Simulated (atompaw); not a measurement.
# Pseudopotential generation for selenium: PAW (atompaw), LDA (PW92)

Aim: build the potential from the settings below, then test how well it stands in for the atom: scattering, ghost states and the plane-wave cutoff that it needs.

Program: atompaw 4.2.0.5. Reference atom: LDA (PW92), scalar-relativistic, spherical and spin-unpolarised. All values are calculated.

**1. Starting point**

The settings as typed:

| Property | Result |
| --- | --- |
| element | selenium (Se, Z = 34) |
| type | PAW |
| frozen core | [Ar] 3d10 |
| valence charge | 6 |
| reference configuration | 4s1.75 4p4.25 |
| partial waves | 4s (bound): rc 2.05 bohr; 4s channel at 0.55 Ry: rc 2.05 bohr; 4p (bound): rc 2.05 bohr; 4p channel at 1.85 Ry: rc 2.05 bohr |
| local potential | troulliermartins scheme with l = 2 at 0 Ry, radius 1.95 bohr |
| core correction | smooth core density matched at 1.90 bohr |
| augmentation charge | besselshape compensation charge, radius 1.60 bohr; PAW radius 2.05 bohr; waves and projectors: custom polynom2 7 10 vanderbiltortho |

**2. The generation run**

Se.input reads:

```
Se 34
LDA-PW scalarrelativistic loggrid 1500 logderivrange -3 5 201
4 4 3 0 0 0
4 0 1.75
4 1 4.25
0 0 0
c
c
c
v
c
c
v
c
1
2.05 1.60 1.95 1.90
y
0.55
n
y
1.85
n
custom polynom2 7 10 vanderbiltortho besselshape
2 0 troulliermartins
2.05
2.05
2.05
2.05
PWSCFOUT
UPFDX 0.0125d0 UPFXMIN -7.d0 UPFZMESH 34.d0
END
```

Started as:

```bash
$ atompaw < Se.input > Se.log
```

Output in the file Se (summary file):

```text
 Completed calculations for Se (AE)

 Exchange-correlation type: LDA, Perdew-Wang correlation

 Radial integration grid is logarithmic 
 r0 =   2.4881001E-04 h =   8.4595402E-03   n =      1500 rmax =   8.0000000E+01

 Scalar relativistic calculation

 AEatom converged in  37 iterations
   nz     =  34.00
   delta  =       2.452214599352E-17

 All Electron Orbital energies:         
  n  l      occupancy      energy
  1  0      2.0000000E+00 -9.1756280E+02
  2  0      2.0000000E+00 -1.1797352E+02
  3  0      2.0000000E+00 -1.5660736E+01
  4  0      1.7500000E+00 -1.3007159E+00
  2  1      6.0000000E+00 -1.0387716E+02
  3  1      6.0000000E+00 -1.1253414E+01
  4  1      4.2500000E+00 -5.0060821E-01
  3  2      1.0000000E+01 -3.9532951E+00

 Total energy
   Total                    :    -4853.37923572096497

 ---
 Completed calculations for Se (SC)

 Exchange-correlation type: LDA, Perdew-Wang correlation

 Radial integration grid is logarithmic 
 r0 =   2.4881001E-04 h =   8.4595402E-03   n =      1500 rmax =   8.0000000E+01

 Scalar relativistic calculation

 SCatom converged in   1 iterations
   nz     =  34.00
   delta  =       7.155161506507E-18

 Valence Electron Orbital energies:         
  n  l      occupancy      energy
   4  0      1.7500000E+00 -1.3007159E+00
   4  1      4.2500000E+00 -5.0060821E-01

 Total energy
   Total                    :    -4853.37923572296495
   Valence                  :     -182.39914699443221

 PAW parameters: 
       lmax =            1
         rc =    2.0522312497745778     
        irc =         1067
   rc_shape =    1.6057119502529009     
    rc_vloc =    1.9506527537823519     
    rc_core =    1.9017645448821698     
   Vloc: Norm-conserving Troullier-Martins with l= 2;e=   0.0000E+00
   Projector type: improved polynomial pseudization + Vanderbilt ortho.
   Bessel compensation charge shape zeroed at   1.6057E+00

 Number of basis functions     4
 No.   n  nodes  l      Energy         Cp coeff         Occ
  1    4    3    0   -0.1300716E+01 -0.1539449E+02  0.1750000E+01
  2  999    4    0    0.5500000E+00 -0.6601321E-02  0.0000000E+00
  3    4    2    1   -0.5006082E+00 -0.2131411E+02  0.4250000E+01
  4  999    3    1    0.1850000E+01 -0.2158080E-01  0.0000000E+00

 Eigenvalues of overlap operator (in the basis of projectors):
    1        2.24868003E-04
    2        5.45624807E-03
    3        2.19094232E+01
    4        3.81678095E+01

 Orbital leakage outside PAW augmentation regions
   orb  is_core?  %out_of_sphere
   1 0    T           0.00
   2 0    T           0.00
   3 0    T           0.00
   4 0    F          29.66
   2 1    T           0.00
   3 1    T           0.01
   4 1    F          53.34
   3 2    T           0.21

 Summary of PAW energies
   Total valence energy     :   -182.39915947986492
   Smooth energy            :     28.00038601431124
   One center               :   -210.39954549417615
   Smooth kinetic           :      6.94923181981564
   Vloc energy              :      3.24082697091476
   Smooth exch-corr         :     -5.21422860009061
   One-center xc            :   -163.91337576329715

  Detected negative values for pseudo core + nhat
    which may cause trouble 
  Please try reducing rc_core and or adjusting compensation charge shape
```

It took 8.4 s on 1 thread of Intel Xeon Platinum 8259CL at 2.50GHz, shared host.

All-electron and pseudo partial waves u(r) = r·R(r), from the program's wave files:

```
r (bohr)    4p AE   4p PS
   0.079   0.1814  0.0044
   0.158   0.1233  0.0175
   0.237  -0.0736  0.0389
   0.315  -0.2345  0.0676
   0.394  -0.3104  0.1034
   0.473  -0.3058  0.1449
   0.552  -0.2447  0.1911
   0.631  -0.1506  0.2407
   0.710  -0.0412  0.2922
   0.788   0.0704  0.3438
   0.867   0.1794  0.3955
   0.946   0.2800  0.4455
   1.025   0.3699  0.4928
   1.104   0.4479  0.5365
   1.183   0.5143  0.5761
   1.262   0.5694  0.6110
   1.340   0.6134  0.6405
   1.419   0.6483  0.6651
   1.498   0.6747  0.6846
   1.577   0.6933  0.6988
   1.656   0.7052  0.7080
   1.735   0.7113  0.7126
   1.813   0.7123  0.7128
   1.892   0.7092  0.7093
   1.971   0.7024  0.7024
   2.050   0.6927  0.6927
```

**3. Does it scatter like the atom?**

Taken from the files of the generation run. The phase is arctan(r·u′/u) with u = r·R, unwrapped, with energies in Ry. A pole is an energy at which the radial function vanishes at the test radius. The pseudo phase is shifted by a multiple of π to meet the all-electron one at the reference energy. Levels narrower than the energy grid can be missing from the poles. The last column is the largest difference on the grid between −1 and +1 Ry.

```tsv
channel	radius (bohr)	reference (Ry)	poles AE	poles PS	window around the reference with phases within 0.05 rad (Ry)	largest difference near zero (rad)
s	2.05	-1.30	0.54	0.54	the whole range	0.000
p	2.05	-0.50	2.09	2.09	the whole range	0.000
```

Phases (rad) along the scan:

```
E (Ry)    s AE    s PS    p AE    p PS
 -3.00   1.058   1.058   1.202   1.202
 -2.52   0.871   0.871   1.142   1.142
 -2.04   0.422   0.422   1.047   1.047
 -1.56  -0.495  -0.495   0.878   0.878
 -1.08  -1.107  -1.107   0.518   0.518
 -0.60  -1.353  -1.353  -0.222  -0.222
 -0.12  -1.475  -1.475  -0.909  -0.909
  0.36  -1.550  -1.550  -1.229  -1.229
  0.84  -1.603  -1.603  -1.386  -1.386
  1.32  -1.646  -1.646  -1.478  -1.478
  1.80  -1.684  -1.684  -1.541  -1.541
  2.28  -1.721  -1.721  -1.588  -1.588
  2.76  -1.761  -1.761  -1.627  -1.627
  3.24  -1.806  -1.807  -1.663  -1.663
  3.72  -1.863  -1.864  -1.698  -1.698
  4.20  -1.940  -1.942  -1.735  -1.735
  4.68  -2.054  -2.061  -1.778  -1.778
```

**4. Plane-wave convergence, by spherical Bessel functions**

A separate test, outside the generator: the pseudo-atom's Hamiltonian at the reference potential is diagonalised in spherical Bessel functions j_l(qr) that vanish at 20 bohr, with q² up to the cutoff.

All-electron valence levels (Ry): 4s -1.3007, 4p -0.5006. The lowest levels of each channel (Ry) by cutoff; the last column sums, over occupied levels, occupation times the distance from the level at 400 Ry. A positive value at high cutoff is not a bound level.

```
cutoff (Ry)     s #1     p #1    d #1    f #1  Σ f·Δε (mRy)
          8  -1.3004  -0.4932  0.0679  0.1163          32.1
         10  -1.3005  -0.4985  0.0679  0.1163           9.5
         12  -1.3006  -0.5001  0.0678  0.1163           2.4
         15  -1.3007  -0.5006  0.0678  0.1163           0.2
         18  -1.3007  -0.5006  0.0678  0.1163           0.1
         21  -1.3007  -0.5006  0.0678  0.1163           0.0
        400  -1.3007  -0.5006  0.0678  0.1163           0.0
```

The sum stays within 10 mRy from 10 Ry and within 1 mRy from 15 Ry. The sum leaves out empty levels, which can need more. Ghost test: no level below the all-electron spectrum of its channel (s, p, d, f tested).

**5. Summary of results**

```
                                                quantity             value
               cutoffs for 10 and 1 mRy, occupied levels   10 Ry and 15 Ry
                                            bound ghosts        none found
largest phase difference near zero energy, channels read         0.000 rad
         lowest eigenvalue of the overlap (Bessel basis)         0.142 (s)
        share of valence orbitals outside the PAW sphere  4s 30 %, 4p 53 %
                                                UPF file       not written
```

What this shows: By its cutoff, 10 Ry for the looser tolerance, it is soft on the atom at that tolerance. The slowest occupied level is 4p: taken alone it needs 12 Ry to come within 1 mRy, against 8 Ry for 4s. It is free of bound ghosts as far as tested. Near zero energy the phases of the channels with partial waves agree within 0.001 rad. The pseudo core plus compensation charge is negative at some radii, so no UPF file was written. All of this concerns the isolated atom, not yet a solid.
